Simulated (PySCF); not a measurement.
# C₄H₁₀P₂S: runs on many settings, part 2 of 2

PySCF 2.14.0. Atoms count from 0. The steps go on from the part before.

## Step 4: Shielding tensors: mPW1PW91/pcSseg-1

The job: settings as JSON, then the geometry in Å.

```
{"job": {"kind": "nmr", "xc": "mPW1PW91", "basis": "pcSseg-1", "pop": false, "grid": 0, "scf": {"max_cycle": 52}}, "charge": 0, "multiplicity": 1}
C     -2.353319    -0.557986     0.629946
C     -1.139726    -1.080548     0.621817
C     -0.244226    -1.091875    -0.564101
P      1.105295     0.179644    -0.397854
C      0.186353     1.770265    -0.452954
P      1.691526     0.034867     1.721227
S      2.504141     0.025946    -1.746018
H     -2.789388    -0.124361    -0.255560
H     -2.963647    -0.552839     1.516049
H     -0.725534    -1.516736     1.524203
H      0.257669    -2.056535    -0.686489
H     -0.778555    -0.855215    -1.488665
H     -0.611730     1.772970     0.286951
H      0.888443     2.578151    -0.248679
H     -0.219530     1.902211    -1.455302
H      2.335042    -1.176591     1.473433
H      2.850187     0.760661     1.460472
```

Level: GIAO mPW1PW91/pcSseg-1 NMR shielding, non-relativistic, gas phase.

What it wrote:

```text
final grid: 15416 points
cycle   1  E = -1239.1800034185  dE =  7.603e-01  |g| = 4.933e-01  |ddm| = 3.800e+00
cycle   2  E = -1239.1186405094  dE =  6.136e-02  |g| = 6.777e-01  |ddm| = 1.954e+00
cycle   3  E = -1239.2468027876  dE = -1.282e-01  |g| = 1.313e-01  |ddm| = 1.390e+00
cycle   4  E = -1239.2515652218  dE = -4.762e-03  |g| = 3.580e-02  |ddm| = 2.392e-01
cycle   5  E = -1239.2518751978  dE = -3.100e-04  |g| = 1.351e-02  |ddm| = 5.192e-02
cycle   6  E = -1239.2519207382  dE = -4.554e-05  |g| = 3.805e-03  |ddm| = 1.663e-02
cycle   7  E = -1239.2519242207  dE = -3.482e-06  |g| = 1.321e-03  |ddm| = 5.644e-03
cycle   8  E = -1239.2519246635  dE = -4.429e-07  |g| = 1.360e-04  |ddm| = 1.614e-03
cycle   9  E = -1239.2519246681  dE = -4.551e-09  |g| = 6.478e-05  |ddm| = 2.506e-04
cycle  10  E = -1239.2519246693  dE = -1.164e-09  |g| = 1.021e-05  |ddm| = 9.114e-05
cycle  11  E = -1239.2519246693  dE = -3.342e-11  |g| = 3.899e-06  |ddm| = 2.169e-05
converged SCF energy = -1239.2519246693

GIAO shielding tensors (ppm)
atom      isotropic    diamagn.    paramagn.     s11        s22        s33       span
  0 C       60.172     254.267    -194.095    -52.252     74.834    157.935    210.187
  1 C       45.744     258.988    -213.244    -75.178     52.236    160.172    235.350
  2 C      134.060     255.190    -121.130    108.376    133.011    160.794     52.418
  3 P      293.443     964.885    -671.443    193.442    242.489    444.397    250.954
  4 C      162.851     256.429     -93.579    143.294    157.138    188.120     44.826
  5 P      447.658     967.577    -519.918    344.614    413.076    585.285    240.672
  6 S      605.495    1058.263    -452.768    479.964    605.475    731.045    251.081
  7 H       26.371      31.695      -5.323     22.196     25.719     31.199      9.004
  8 H       26.302      29.131      -2.829     23.194     25.303     30.408      7.214
  9 H       25.761      32.002      -6.241     22.844     24.718     29.722      6.878
 10 H       28.920      31.742      -2.822     25.713     28.234     32.814      7.102
 11 H       28.982      33.020      -4.039     26.031     28.147     32.767      6.737
 12 H       29.723      32.819      -3.096     24.755     29.094     35.319     10.564
 13 H       30.228      30.560      -0.332     26.573     28.467     35.643      9.069
 14 H       30.474      31.548      -1.074     27.250     27.597     36.575      9.326
 15 H       28.909      30.350      -1.442     25.148     27.294     34.285      9.136
 16 H       29.010      30.086      -1.076     25.010     27.656     34.364      9.353
```

It took 16 s on 1 thread of Arm Neoverse V1, shared host; peak memory 0.92 GiB.

The run ended normally, but its values are not to be used for the molecule: grid level 0 is too coarse.

## Step 5: Ultraviolet spectrum: CAM-B3LYP/6-31G

Same as in step 4 but for these lines:

```diff
@@ -1,2 +1,2 @@
-{"job": {"kind": "nmr", "xc": "mPW1PW91", "basis": "pcSseg-1", "pop": false, "grid": 0, "scf": {"max_cycle": 52}}, "charge": 0, "multiplicity": 1}
+{"job": {"kind": "uv", "xc": "CAM-B3LYP", "basis": "6-31G", "nstates": 6, "ntriplets": 0, "tda": true, "scf": {"diis": false, "max_cycle": 51}}, "charge": 0, "multiplicity": 1}
 C     -2.353319    -0.557986     0.629946
```

Level: TDA CAM-B3LYP/6-31G, vertical, gas phase, core orbitals frozen in the response.

What it wrote:

```text
final grid: 134152 points
cycle   1  E = -1238.9353623009  dE =  1.104e+00  |g| = 4.977e-01  |ddm| = 3.993e+00
cycle   2  E = -1238.9284575717  dE =  6.905e-03  |g| = 5.483e-01  |ddm| = 2.687e+00
cycle   3  E = -1238.9210466600  dE =  7.411e-03  |g| = 5.662e-01  |ddm| = 2.577e+00
cycle   4  E = -1238.8378019172  dE =  8.324e-02  |g| = 7.621e-01  |ddm| = 3.060e+00
cycle   5  E = -1238.7892051205  dE =  4.860e-02  |g| = 8.519e-01  |ddm| = 3.460e+00
cycle   6  E = -1238.4481569643  dE =  3.410e-01  |g| = 1.346e+00  |ddm| = 4.690e+00
cycle   7  E = -1238.2618422073  dE =  1.863e-01  |g| = 1.516e+00  |ddm| = 5.530e+00
cycle   8  E = -1235.8291921717  dE =  2.433e+00  |g| = 2.927e+00  |ddm| = 9.115e+00
cycle   9  E = -1222.5850377669  dE =  1.324e+01  |g| = 4.871e+00  |ddm| = 1.978e+01
cycle  10  E = -1206.3847765546  dE =  1.620e+01  |g| = 7.785e+00  |ddm| = 3.182e+01
[... 31 cycles left out ...]
cycle  42  E = -875.6993800488  dE =  2.063e+02  |g| = 8.795e+00  |ddm| = 3.197e+02
cycle  43  E = -1081.9624313881  dE = -2.063e+02  |g| = 5.319e+00  |ddm| = 3.197e+02
cycle  44  E = -875.6993800487  dE =  2.063e+02  |g| = 8.795e+00  |ddm| = 3.197e+02
cycle  45  E = -1081.9624313881  dE = -2.063e+02  |g| = 5.319e+00  |ddm| = 3.197e+02
cycle  46  E = -875.6993800487  dE =  2.063e+02  |g| = 8.795e+00  |ddm| = 3.197e+02
cycle  47  E = -1081.9624313881  dE = -2.063e+02  |g| = 5.319e+00  |ddm| = 3.197e+02
cycle  48  E = -875.6993800487  dE =  2.063e+02  |g| = 8.795e+00  |ddm| = 3.197e+02
cycle  49  E = -1081.9624313881  dE = -2.063e+02  |g| = 5.319e+00  |ddm| = 3.197e+02
cycle  50  E = -875.6993800487  dE =  2.063e+02  |g| = 8.795e+00  |ddm| = 3.197e+02
cycle  51  E = -1081.9624313881  dE = -2.063e+02  |g| = 5.319e+00  |ddm| = 3.197e+02
SCF not converged, last energy = -1081.9624313881
```

Wall time 28 s (1 thread of Arm Neoverse V1, shared host); peak memory 0.62 GiB.

Why it failed: The SCF swings between two densities 206.26 Eh apart: plain iteration without DIIS overshoots. The remedy is to turn DIIS on. Numbers printed on the way are no properties of the molecule.

## Step 6: Ultraviolet spectrum: PBE0/cc-pVDZ

Same as in step 5 but for these lines:

```diff
@@ -1,2 +1,2 @@
-{"job": {"kind": "uv", "xc": "CAM-B3LYP", "basis": "6-31G", "nstates": 6, "ntriplets": 0, "tda": true, "scf": {"diis": false, "max_cycle": 51}}, "charge": 0, "multiplicity": 1}
+{"job": {"kind": "uv", "xc": "PBE0", "basis": "cc-pVDZ", "nstates": 6, "ntriplets": 0, "tda": false, "scf": {"conv": 1e-06, "level_shift": 0.1}}, "charge": 0, "multiplicity": 1}
 C     -2.353319    -0.557986     0.629946
```

Level: TDDFT PBE0/cc-pVDZ, vertical, gas phase, core orbitals frozen in the response.

What it wrote:

```text
final grid: 134152 points
cycle   1  E = -1238.6860769818  dE =  8.204e-01  |g| = 4.632e-01  |ddm| = 7.131e+00
cycle   2  E = -1238.6798709979  dE =  6.206e-03  |g| = 5.137e-01  |ddm| = 2.194e+00
cycle   3  E = -1238.7573443720  dE = -7.747e-02  |g| = 7.603e-02  |ddm| = 9.806e-01
cycle   4  E = -1238.7593175388  dE = -1.973e-03  |g| = 2.152e-02  |ddm| = 2.027e-01
cycle   5  E = -1238.7594437137  dE = -1.262e-04  |g| = 7.865e-03  |ddm| = 4.908e-02
cycle   6  E = -1238.7594593934  dE = -1.568e-05  |g| = 2.552e-03  |ddm| = 1.672e-02
cycle   7  E = -1238.7594614217  dE = -2.028e-06  |g| = 8.121e-04  |ddm| = 6.055e-03
cycle   8  E = -1238.7594616515  dE = -2.298e-07  |g| = 1.576e-04  |ddm| = 2.072e-03
level shift removed, Fock matrix diagonalised once more
converged SCF energy = -1238.7594616515

Static polarisability (au): isotropic 107.123, principal 82.141 106.036 133.191

Singlet excitations
state   eV       nm        f      main configurations
  1   4.5846    270.4   0.03061   H->L 0.50, H-1->L 0.44
  2   4.6196    268.4   0.02094   H->L 0.48, H-1->L 0.47
  3   5.2168    237.7   0.01020   H-1->L+1 0.83, H->L+1 0.09
  4   5.3569    231.4   0.07579   H->L+1 0.81
  5   5.5704    222.6   0.01258   H->L+2 0.91
  6   5.8138    213.3   0.01974   H-1->L+2 0.95
```

Wall time 23 s (1 thread of Arm Neoverse V1, shared host); peak memory 0.82 GiB.

In short: HOMO -6.11 eV, LUMO -0.54 eV; lowest singlet 4.58 eV.

## Step 7: Side by side: electronic excitations

Excitations and ground-state properties, with basis size and wall time:

| run | lowest singlet (eV) | brightest (eV) | f | gap (eV) | α (Å³) | μ (D) | functions | time |
| --- | --- | --- | --- | --- | --- | --- | --- | --- |
| HSE06/pcSseg-1 | 4.54 | 4.57 | 0.030 | 4.81 | 16.20 | 3.80 | 190 | 48 s |
| PBE0/cc-pVDZ | 4.58 | 5.36 | 0.076 | 5.57 | 15.87 | 3.83 | 160 | 23 s |

## Step 8: Results

The summary covers parts 1 to 2.

```
                                     quantity                                            value
              lowest singlet (HSE06/pcSseg-1)                      4.54 eV (273 nm), f = 0.022
     brightest single state of those computed                      state 2, 4.57 eV, f = 0.030
                               lowest triplet                                          3.91 eV
largest coupling of the table (revPBE/6-31G*)  1J(P,H) P5–H15, 174.9 Hz (mean over like pairs)
                  range of the lowest singlet                                  4.54 to 4.58 eV
                property runs in this session  5, of which 1 failed and 1 gave unsound results
```

What this shows: Single values in the summary come from the first sound run of each kind (HSE06/pcSseg-1; revPBE/6-31G*), which need not be the best level. The lowest singlet, at 4.54 eV, is HOMO−1→LUMO 0.74, HOMO→LUMO 0.19 and is weak; of the 3 states computed, the strongest absorption comes from state 2 at 4.57 eV. The lowest triplet lies 0.63 eV below the lowest singlet. The lowest singlet moves an electron between orbitals on different atoms, a charge-transfer state, which HSE06 without long-range exact exchange places too low; its energy and rank are unsure. In the run at revPBE/6-31G*, the largest coupling of the table is P5–H15 (mean over like pairs), 174.9 Hz, of which the Fermi-contact term gives 171.1 Hz. Couplings across rotatable bonds belong to this one conformer; where others are populated, the observed values are averages. The lowest singlet runs from 4.54 eV (HSE06/pcSseg-1) to 4.58 eV (PBE0/cc-pVDZ), while the orbital gap spans 4.81 to 5.57 eV. Some runs use the Tamm-Dancoff approximation and others full TDDFT, which shifts states apart from functional and basis. The lowest state need not be the same one in every run. The runs solved for a few states only, so the brightest column depends on that window. Couplings from bases without tight functions are rough.
